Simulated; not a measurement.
# TiCl2: magnetic order and moments, part 2 of 2

Aim, for TiCl2: find which magnetic order is lowest.

DFT r2SCAN, scalar-relativistic, plane waves, PAW for the base; runs at other levels say so in their headings and inputs. The steps go on from the part before.

## (3) Magnetic start with U = 6 eV: antiferromagnetic, doubled cell, propagation vector (0, 0, 1/2)

input.yaml

```yaml
crystal:
  lattice:
    - [0.0, 3.1345682126, 3.1345682126]
    - [3.1345682126, 0.0, 3.1345682126]
    - [6.2691364252, 6.2691364252, 0.0]
  atoms:
    - { symbol: Ti, position: [1.0, 0.0, 0.0], spin: 1.0 }
    - { symbol: Cl, position: [0.25, 0.25, 0.125] }
    - { symbol: Cl, position: [0.75, 0.75, 0.375] }
    - { symbol: Ti, position: [1.0, 0.0, 0.5], spin: -1.0 }
    - { symbol: Cl, position: [0.25, 0.25, 0.625] }
    - { symbol: Cl, position: [0.75, 0.75, 0.875] }
basis:
  ecutwfc: 500
kpoints:
  mp_grid: { grid: [8, 8, 4] }
hamiltonian:
  xc: r2scan
  hubbard: { sites: [{ species: Ti, l: d, u_eff: 6.0 }] }
scf:
  occupations: { method: gaussian, width: 0.05 }
output:
  forces: true
  stress: true
  eigenvalues: true
  populations: true
magnetization:
  spin_polarized: true
```

Command:

```bash
> dft run input.yaml --threads 1 --pin off --max-ram 2560MiB --backend cpu --events-out ev --progress --plain --runs-dir out
```

Log:

```text
Warning: RAYON_NUM_THREADS=1 ignored (pool sized by the plan → 1); use --threads N
Ti: projections on atomic orbitals take those of the free atom [Ne] 3s2 3p6 3d2 4s2, of charge +0.00 (hamiltonian.pseudopotentials.projection_atoms); the dataset's partial waves leave at most 4.1e-7 of an orbital's norm unspanned inside its sphere
Cl: projections on atomic orbitals take those of the free atom [Ne] 3s2 3p5, of charge +0.00 (hamiltonian.pseudopotentials.projection_atoms); the dataset's partial waves leave at most 2.1e-7 of an orbital's norm unspanned inside its sphere
Engine: dft, x86_64-unknown-linux-gnu
Pseudopotentials: kind: paw
Pseudopotential: Ti, paw, valence charge 12, recommended cutoff 500 eV (meta_gga), Ti.paw
Pseudopotential: Cl, paw, valence charge 7, recommended cutoff 500 eV (meta_gga), Cl.paw
Functional definition: r2SCAN
  parameter k0 = 0.174
  parameter k1 = 0.065
  parameter a1 = 4.9479
  exchange = r2scan_x(k0 = k0, k1 = k1, a1 = a1)
  correlation = r2scan_c
Crystal: 6 atoms, lattice volume = 123.195 Å³
Basis set: ecut = 500 eV, 3009 PW (Γ), exchange–correlation on 144×144×288 points (64 copies of the dense FFT grid, shifted against one another)
Bands: 33, of which v1, the nominal top of the filled ones, is band 26 counted from 1 (25 counted from 0)
Symmetry: 12 space group operations
Space group: R-3m (ITA 166), of the structure as read, at distance tolerance 5.0e-5 Å
Magnetic group: BNS 166.102 (UNI 1332), of the structure as read, at distance tolerance 5.0e-5 Å
k-points: 35 of 256
Non-local potential: Ti, projectors of the file, l = 0: 3, l = 1: 2, l = 2: 3, l = 3: 1
Non-local potential: Cl, projectors of the file, l = 0: 2, l = 1: 2, l = 2: 2
PAW form: soft (Blöchl's): semilocal exchange-correlation on the pseudo side does not see the compensation charge
PAW frozen core: Ti, regenerated for the run's functional (the file was generated under x = pbe(κ = 0.804, μ = 0.2195149727645171), c = pbe(β = 0.06672455060314922))
PAW frozen core: Cl, regenerated for the run's functional (the file was generated under x = pbe(κ = 0.804, μ = 0.2195149727645171), c = pbe(β = 0.06672455060314922))
PAW one-centre angular grid: Ti, 590 points (default); XC on 160 Gauss nodes
PAW one-centre angular grid: Cl, 302 points (default); XC on 160 Gauss nodes
Initial density: superposition of atomic densities (chi_scale 0.1, normalization cell, long waves kept (reshape's long-wave potential 0.00 eV rms))
Starting moments: Σ|m| = 2 μB on 2 of 6 sites
Starting magnetic order: antiferromagnet; a translation exchanges its spin sublattices: spin-degenerate at every k-point
Initial wavefunctions: pseudopotential atomic-orbital guess
Functional: x = r2scan, c = r2scan; τ floored in thin density (d = 2e-4 eV/Å³)
SCF iter   1: F=—  HF=-9343.001304 eV  |F-HF|=—  |Δ(HF+E_count)|=         —  Δρ=6.30e-2 (↑6.30e-2 ↓6.30e-2)  dr2=1.38e1  dr2_τ=2.12e-1  dr2_m=2.14e0  M=0.000 μB ∫|m|=4.797 μB  β_m=1.00  ethr=3.10e-3  ⟨swp⟩=6.2  Hψ=4668  notcnv=0
preconditioner: auto → Resta (q_TF=auto, 2.363 Å⁻¹)  ε∞=7.9  [insulator: Δε(μ)=0.323 eV  Ē_g=7.660 eV  σ=0.050 eV  W_gap=1.00  n_scr=28 (ndim 8)  ℏωp=20.1 eV  f_vac=0.015  D(μ)=0.00/eV (n_scr^D=0)  ε∞_Penn≈7.9]
spin=Collinear: Resta preconditioning applied to the charge; magnetization (m = ρ↑ − ρ↓) channel mixes plain (no charge-response kernel on spin).
SCF iter   2: F=—  HF=-9344.878870 eV  |F-HF|=—  |Δ(HF+E_count)|=    1.88e0  Δρ=2.46e-2 (↑2.46e-2 ↓2.46e-2)  dr2=2.53e0  dr2_τ=3.15e-2  dr2_m=9.29e-2  M=0.000 μB ∫|m|=4.493 μB  β_m=1.00  ethr=3.10e-3  ⟨swp⟩=3.2  Hψ=2727  notcnv=0  defer=58  κ⁻¹=1.0e0(r=1)
SCF iter   3: F=—  HF=-9346.929181 eV  |F-HF|=—  |Δ(HF+E_count)|=    2.05e0  Δρ=1.25e-2 (↑1.25e-2 ↓1.25e-2)  dr2=4.22e-1  dr2_τ=6.86e-3  dr2_m=2.36e-2  M=0.000 μB ∫|m|=4.283 μB  β_m=0.30  ethr=3.10e-3  ⟨swp⟩=4.1  Hψ=2528  notcnv=0  defer=73  κ⁻¹=5.8e-3(r=2)
SCF iter   4: F=—  HF=-9348.197455 eV  |F-HF|=—  |Δ(HF+E_count)|=    1.27e0  Δρ=7.03e-3 (↑7.03e-3 ↓7.03e-3)  dr2=1.41e-1  dr2_τ=3.55e-3  dr2_m=2.45e-2  M=0.000 μB ∫|m|=4.177 μB  β_m=0.30  ethr=8.11e-4  ⟨swp⟩=4.3  Hψ=2599  notcnv=0  defer=90  κ⁻¹=2.4e-4(r=3)
SCF iter   5: F=—  HF=-9348.756050 eV  |F-HF|=—  |Δ(HF+E_count)|=   5.59e-1  Δρ=2.78e-3 (↑2.78e-3 ↓2.78e-3)  dr2=8.72e-3  dr2_τ=8.33e-4  dr2_m=6.50e-3  M=0.000 μB ∫|m|=4.180 μB  β_m=1.00  ethr=2.71e-4  ⟨swp⟩=3.5  Hψ=2314  notcnv=0  defer=91  κ⁻¹=6.3e-5(r=4)
SCF iter   6: F=—  HF=-9349.059490 eV  |F-HF|=—  |Δ(HF+E_count)|=   3.03e-1  Δρ=1.18e-3 (↑1.18e-3 ↓1.18e-3)  dr2=4.99e-3  dr2_τ=7.83e-5  dr2_m=1.59e-4  M=0.000 μB ∫|m|=4.150 μB  β_m=0.30  ethr=1.68e-5  ⟨swp⟩=2.3  Hψ=2493  notcnv=0  defer=87  κ⁻¹=6.2e-5(r=5)
SCF iter   7: F=—  HF=-9349.203331 eV  |F-HF|=—  |Δ(HF+E_count)|=   1.44e-1  Δρ=6.28e-4 (↑6.28e-4 ↓6.28e-4)  dr2=6.26e-4  dr2_τ=4.33e-5  dr2_m=2.20e-4  M=0.000 μB ∫|m|=4.137 μB  β_m=0.30  ethr=9.59e-6  ⟨swp⟩=2.3  Hψ=2150  notcnv=0  defer=87
Mixer restart at iter 7: flushing history
spin-set hold released at iteration 7 (site moments contracting): the magnetisation degrees of freedom join the quasi-Newton model from the next iteration; the mixer history was flushed
SCF iter   8: F=—  HF=-9349.275255 eV  |F-HF|=—  |Δ(HF+E_count)|=   7.19e-2  Δρ=4.31e-4 (↑4.31e-4 ↓4.31e-4)  dr2=2.21e-4  dr2_τ=9.79e-6  dr2_m=1.39e-4  M=0.000 μB ∫|m|=4.127 μB  β_m=0.30  ethr=1.20e-6  ⟨swp⟩=2.0  Hψ=2367  notcnv=0  defer=87  κ⁻¹=1.0e0(r=1)
SCF iter   9: F=—  HF=-9349.349837 eV  |F-HF|=—  |Δ(HF+E_count)|=   7.46e-2  Δρ=3.76e-4 (↑3.76e-4 ↓3.76e-4)  dr2=3.66e-4  dr2_τ=1.02e-5  dr2_m=5.34e-5  M=0.000 μB ∫|m|=4.102 μB  β_m=0.30  ethr=4.25e-7  ⟨swp⟩=3.1  Hψ=2687  notcnv=0  defer=86  κ⁻¹=1.0e-3(r=2)
SCF iter  10: F=—  HF=-9349.349965 eV  |F-HF|=—  |Δ(HF+E_count)|=   1.28e-4  Δρ=2.25e-4 (↑2.25e-4 ↓2.25e-4)  dr2=1.39e-4  dr2_τ=2.60e-6  dr2_m=2.36e-5  M=0.000 μB ∫|m|=4.098 μB  β_m=0.30  ethr=4.25e-7  ⟨swp⟩=2.7  Hψ=2363  notcnv=0  defer=85  κ⁻¹=6.1e-4(r=3)
SCF iter  11: F=—  HF=-9349.350084 eV  |F-HF|=—  |Δ(HF+E_count)|=   1.19e-4  Δρ=8.88e-5 (↑8.88e-5 ↓8.88e-5)  dr2=2.05e-5  dr2_τ=2.82e-7  dr2_m=4.09e-6  M=0.000 μB ∫|m|=4.092 μB  β_m=0.30  ethr=2.68e-7  ⟨swp⟩=2.0  Hψ=1980  notcnv=0  defer=85  κ⁻¹=3.5e-5(r=4)
SCF iter  12: F=—  HF=-9349.350107 eV  |F-HF|=—  |Δ(HF+E_count)|=   2.26e-5  Δρ=4.52e-5 (↑4.52e-5 ↓4.52e-5)  dr2=3.19e-6  dr2_τ=5.25e-8  dr2_m=1.04e-6  M=0.000 μB ∫|m|=4.090 μB  β_m=0.30  ethr=3.95e-8  ⟨swp⟩=2.1  Hψ=1956  notcnv=0  defer=85  κ⁻¹=2.1e-6(r=5)
SCF iter  13: F=—  HF=-9349.350117 eV  |F-HF|=—  |Δ(HF+E_count)|=   1.07e-5  Δρ=3.12e-5 (↑3.12e-5 ↓3.12e-5)  dr2=1.21e-6  dr2_τ=1.67e-8  dr2_m=5.39e-7  M=0.000 μB ∫|m|=4.089 μB  β_m=0.30  ethr=6.14e-9  ⟨swp⟩=2.1  Hψ=1946  notcnv=0  defer=85  κ⁻¹=1.3e-6(r=6)
SCF iter  14: F=—  HF=-9349.350127 eV  |F-HF|=—  |Δ(HF+E_count)|=   9.53e-6  Δρ=2.41e-5 (↑2.41e-5 ↓2.41e-5)  dr2=7.39e-7  dr2_τ=1.10e-8  dr2_m=3.22e-7  M=0.000 μB ∫|m|=4.089 μB  β_m=0.30  ethr=2.34e-9  ⟨swp⟩=2.9  Hψ=2085  notcnv=0  defer=85  κ⁻¹=2.5e-7(r=7)
SCF iter  15: F=—  HF=-9349.350137 eV  |F-HF|=—  |Δ(HF+E_count)|=   1.05e-5  Δρ=1.03e-5 (↑1.03e-5 ↓1.03e-5)  dr2=1.70e-7  dr2_τ=3.30e-9  dr2_m=5.14e-8  M=0.000 μB ∫|m|=4.089 μB  β_m=0.30  ethr=1.42e-9  ⟨swp⟩=3.1  Hψ=2306  notcnv=0  defer=85  κ⁻¹=7.0e-8(r=8)
iter 16 did not close the SCF: its close was put off for a magnetic moment that had not settled (scf_convergence_deferred on its scf_iter line)
SCF iter  16: F=-9349.350139 eV  HF=-9349.350139 eV  |F-HF|=1.20e-7  |Δ(HF+E_count)|=   1.26e-6  Δρ=6.26e-6 (↑6.26e-6 ↓6.26e-6)  dr2=6.00e-8  dr2_τ=2.28e-9  dr2_m=1.22e-8  M=0.000 μB ∫|m|=4.089 μB  β_m=0.30  ethr=1.92e-10  ⟨swp⟩=13.2  Hψ=6170  notcnv=0  κ⁻¹=6.8e-8(r=8)
SCF iter  17: F=-9349.350139 eV  HF=-9349.350139 eV  |F-HF|=7.24e-9  |Δ(HF+E_count)|=   1.74e-7  Δρ=1.34e-6 (↑1.34e-6 ↓1.34e-6)  dr2=4.12e-9  dr2_τ=8.21e-11  dr2_m=7.12e-10  M=0.000 μB ∫|m|=4.089 μB  ethr=1.15e-10  ⟨swp⟩=2.9  Hψ=4257  notcnv=0
SCF 1 converged in 17 iterations: F = -9349.350139 eV  dr2 = 4.12e-9
Symmetry: 4 space group operations
k-points: 78 of 256
Initial density: read from a saved state, or passed on in memory by an earlier SCF of this step, an earlier step, the calling program or the single point that the run made first
Starting moments: Σ|m| = 2 μB on 2 of 6 sites; this step starts from the density that it was given
Initial wavefunctions: those read from a saved state, or passed on in memory by an earlier step or the calling program
the translation (0, 0, 0.5) carries every atom to within crystal.symmetry.tolerance of an atom of its element with the starting moment reversed, but both spin channels are solved: the run starts from a saved state that isn't shown to keep it, or this solve from the single point that its walk made first
iter 1 solved again at ethr=7.92e-12 eV; its pass at ethr=1.92e-6 eV (dr2=4.12e-9 eV) is discarded
SCF iter   1: F=-9349.350139 eV  HF=-9349.350139 eV  |F-HF|=7.24e-9  |Δ(HF+E_count)|=         —  Δρ=1.34e-6 (↑1.34e-6 ↓1.34e-6)  dr2=4.12e-9  dr2_τ=8.20e-11  dr2_m=7.13e-10  M=0.000 μB ∫|m|=4.089 μB  ethr=7.92e-12  ⟨swp⟩=1.0  Hψ=27034  notcnv=0
preconditioner: auto → Resta (q_TF=auto, 2.363 Å⁻¹)  ε∞=4.0  [insulator: Δε(μ)=5.721 eV  Ē_g=11.635 eV  σ=0.050 eV  W_gap=1.00  n_scr=28 (ndim 8)  ℏωp=20.1 eV  f_vac=0.057  D(μ)=0.00/eV (n_scr^D=0)  ε∞_Penn≈4.0]
spin=Collinear: Resta preconditioning applied to the charge; magnetization (m = ρ↑ − ρ↓) channel mixes plain (no charge-response kernel on spin).
SCF iter   2: F=-9349.346832 eV  HF=-9349.346481 eV  |F-HF|=3.51e-4  |Δ(HF+E_count)|=   3.66e-3  Δρ=1.18e-4 (↑1.18e-4 ↓1.18e-4)  dr2=1.96e-5  dr2_τ=1.38e-6  dr2_m=1.35e-6  M=0.000 μB ∫|m|=4.088 μB  ethr=1.92e-6  ⟨swp⟩=1.0  Hψ=25206  notcnv=0
SCF iter   3: F=-9349.350138 eV  HF=-9349.350139 eV  |F-HF|=3.04e-7  |Δ(HF+E_count)|=   3.66e-3  Δρ=1.30e-5 (↑1.30e-5 ↓1.30e-5)  dr2=4.11e-7  dr2_τ=7.65e-9  dr2_m=7.65e-8  M=0.000 μB ∫|m|=4.089 μB  ethr=6.95e-7  ⟨swp⟩=1.0  Hψ=11674  notcnv=0
SCF iter   4: F=-9349.350139 eV  HF=-9349.350139 eV  |F-HF|=5.64e-11  |Δ(HF+E_count)|=   3.07e-8  Δρ=3.36e-7 (↑3.36e-7 ↓3.36e-7)  dr2=2.26e-10  dr2_τ=6.83e-12  dr2_m=6.63e-11  M=0.000 μB ∫|m|=4.089 μB  ethr=1.92e-10  ⟨swp⟩=1.1  Hψ=11104  notcnv=0
SCF 2 converged in 4 iterations: F = -9349.350139 eV  dr2 = 2.26e-10
WARN: an SCF from ferromagnetic starting moments (-1.77, 0.00, 0.00, -1.77, 0.00, 0.00 Bohr magnetons, atom by atom) was not made, by what the run has read of turns of its moments that order reads lower: the deck asks for what bars it, or types moments that do (magnetization.spin_polarized, in the input reference, names some of the keys), or the run goes by scf.lower_state_search: light, the default, which as a rule tries one only behind a close that has lost an order of both signs, or on which an open d or half-filled 4f shell of a PAW file has lost a moment that was set nearer to Hund's than to what is left; or, under a Hubbard U, one that names an f shell that the input leaves bare beside given moments, or a larger moment for a shell of low spin that is given one. standard, with a start from the atoms, tries one behind each close (in a relaxation, ahead of its steps or at their end). To set out from that order, type those moments (crystal.atoms[].spin; where shells were raised to Hund's moment, beside crystal.symmetry.detect: false) under scf.lower_state_search: light. The bands of the close that named these starting moments, or of the one ahead of a search that led to it (under cold or Methfessel-Paxton smearing those of the Gaussian ahead of it) read a cost of -11.66 meV for the turn to them, carried on from a small turn (-11.66 by the pairs of d shells alone)
this state was not tested for a lower state beside it, because the mixer in use, unlike msr1, does not test its closes by its own steps (another_mixer; see scf.mixing.algorithm and scf.lower_state_search)
SCF converged after 17 iterations
Magnetization: 0.0000 μB (26.0000 up, 26.0000 down)
Absolute magnetization: 4.0820 μB (∫|ρ↑−ρ↓|, with the PAW one-centre terms)
Spin contamination: 2.0073 ħ² per cell (⟨S²⟩ above its minimum at these occupations)
Per-site moments (μB) at R_I (Å): [(1.6811989421729963, 1.1197789770777973), (-0.0032898196921906297, 1.1197789770777973), (0.003289819692190362, 1.1197789770777973), (-1.6811989421729963, 1.1197789770777973), (0.003289819692190821, 1.1197789770777973), (-0.003289819692190581, 1.1197789770777975)]
Free energy (F): -9349.350139 eV
Harris-Foulkes:  -9349.350139 eV  (|F-HF|=7.24e-9)
Internal energy: -9349.350139 eV  (E = F + TS)
E sigma→0 (E₀):  -9349.350139 eV
Fermi energy:    8.393708 eV
--- Per-component energies (eV) ---
  E_band       = -505.011338
  E_kinetic    = 1193.141053
  E_local      = -3042.915263  (includes V_loc(G=0)·N_el)
  E_nonlocal   = 141.045408
  E_hartree    = 1160.421385
  E_xc         = -604.859439
  E_vxc        = -805.548637  (∫ρ·V_xc dr)
  E_hubbard    = 2.605743  (on-site DFT+U / exact-exchange correction)
  E_vhub       = -9.444605  (the Hubbard potential's part of the band-sum identity)
  E_paw        = -4785.030964  (= ΣΔE_a)
  E_vpaw       = -347.467367  (= ΣTr[D̂ρ^β])
  E_aug_tail   = 0.000348  (compensation charges beyond the density's cutoff)
  E_vtau       = 45.334274  (kinetic-family band-sum trace: ∫τ·v_τ [+ j·A + Jᵃ·Aᵃ] dr)
  E_ewald      = -3412.705867
  E_core_change = -1.052541  (= ΣΔE_core)
  E_smearing   = -0.000000  (= −TS)
  E_closure    = 0.000000  (closes the sum)
  Σ components = -9349.350139   (vs F -9349.350139, Δ=0.00e0)
--- Forces (eV/Å), atoms counted from 1 ---
  atom   1  Ti     0.00000000    -0.00000000     0.00000000
  atom   2  Cl    -0.00367485    -0.00367485     0.00367485
  atom   3  Cl     0.00367485     0.00367485    -0.00367485
  atom   4  Ti     0.00000000    -0.00000000    -0.00000000
  atom   5  Cl    -0.00367485    -0.00367485     0.00367485
  atom   6  Cl     0.00367485     0.00367485    -0.00367485
  max |Σ_I F_I| component: 8.67e-19 eV/Å
--- Stress (GPa, compression-positive) ---
        6.536745       0.037458      -0.037458
        0.037458       6.536745      -0.037458
       -0.037458      -0.037458       6.536745
  P = ⅓ Tr σ = 6.5367 GPa (65.367 kbar)
--- Band table (eV; the first three rows and the last of 70) ---
  k-point 0 ↑: bands = ["-52.4167", "-50.5541", "-27.7340", "-27.7281", "-27.7281", "-25.7747", "-25.7622", "-25.7622", "-9.9877", "-8.9304", "-8.9242", "-7.9384", "2.2726", "2.2729", "2.2729", "2.6731", "2.6731", "2.7186", "3.0170", "3.2615", "3.2615", "4.4005", "4.4005", "4.6863", "4.6865", "4.6865", "11.2538", "11.8801", "12.1344", "12.1344", "13.0080", "13.0080", "13.1139"]
  k-point 1 ↑: bands = ["-52.4168", "-50.5543", "-27.7340", "-27.7281", "-27.7281", "-25.7748", "-25.7622", "-25.7622", "-9.9067", "-9.3288", "-8.5390", "-8.0118", "2.3248", "2.3248", "2.3402", "2.6099", "2.6099", "2.6376", "3.2501", "3.2948", "3.2948", "4.2466", "4.2466", "4.3978", "4.8188", "4.8188", "11.6858", "11.7150", "12.1727", "12.1727", "12.4290", "12.7491", "12.7491"]
  k-point 2 ↑: bands = ["-52.4170", "-50.5544", "-27.7340", "-27.7281", "-27.7281", "-25.7748", "-25.7622", "-25.7622", "-9.6782", "-9.6719", "-8.2230", "-8.2188", "2.4239", "2.4239", "2.4876", "2.4961", "2.5019", "2.5019", "3.3275", "3.3275", "3.7499", "3.8295", "4.1405", "4.1405", "4.9014", "4.9014", "11.5436", "11.9970", "12.2179", "12.2179", "12.6027", "12.6328", "12.6328"]
  k-point 34 ↓: bands = ["-52.4167", "-50.5541", "-27.7346", "-27.7327", "-27.7324", "-25.7731", "-25.7705", "-25.7675", "-8.9693", "-8.9648", "-8.7631", "-8.7575", "1.1008", "1.1655", "1.2650", "1.6656", "2.9409", "3.0210", "3.2408", "3.2438", "4.4756", "4.6009", "4.6076", "4.6192", "5.1484", "5.1662", "11.6714", "11.7003", "11.8564", "12.5656", "12.6586", "12.8142", "12.8761"]
Occupation matrices written to <dir>
--- Löwdin populations: 6 sites ---
  site symbol       q [e]    m [muB]
     0     Ti     10.8690     2.0077
     1     Cl      7.5171    -0.0093
     2     Cl      7.5171     0.0093
     3     Ti     10.8690    -2.0077
     4     Cl      7.5171     0.0093
     5     Cl      7.5171    -0.0093
  spilling = 0.003722 (of n_electrons = 52.000000)
```

Caution: the run may have ended on a state that is not the lowest.

Run time: 8.5 min. Hardware: 1 thread of Intel Xeon at 2.50GHz (Skylake/Cascade Lake), shared host; peak memory 2.2 GiB.

Result: -1558.2250 eV/atom at zero smearing, pressure 6.54 GPa, largest force 0.006 eV/Å and a gap of 5.72 eV on the mesh. Site moments in spheres: Ti +1.68, Ti -1.68 μB; cell moment 0.00 μB. The log warns that the state wasn't tested for a lower one.

## (4) The magnetic starts in order of energy with U = 6 eV

All runs keep the base geometry. A propagation vector, in units of the reciprocal vectors, doubles the cell. Energies are extrapolated to zero smearing. The moments by site are integrated in spheres around the atoms, sized by the neighbour distance.

```tsv
start	ends	energy above the lowest (meV/atom)	site moments (μB)	gap on the mesh (eV)	pressure (GPa)	CPU time
ferromagnetic	ferromagnetic	0.00	Ti +1.69	5.39	6.5	2.3 min
antiferromagnetic, doubled cell, propagation vector (0, 0, 1/2)	antiferromagnetic	2.45	Ti +1.68, Ti -1.68	5.72	6.5	8.5 min
```

## (5) What came out

This closing draws on all 2 parts.

| quantity | value |
| --- | --- |
| lowest state with U = 6 eV | ferromagnetic; moments Ti +1.69 μB; gap 5.39 eV |

The lowest state with U = 6 eV is ferromagnetic, with site moments Ti +1.69 μB; the best antiferromagnetic state lies 2.45 meV/atom higher. The states are those that the runs reached from these starts; a lower one can exist. Other magnetic orders or occupations could lie lower; they were not searched in full.
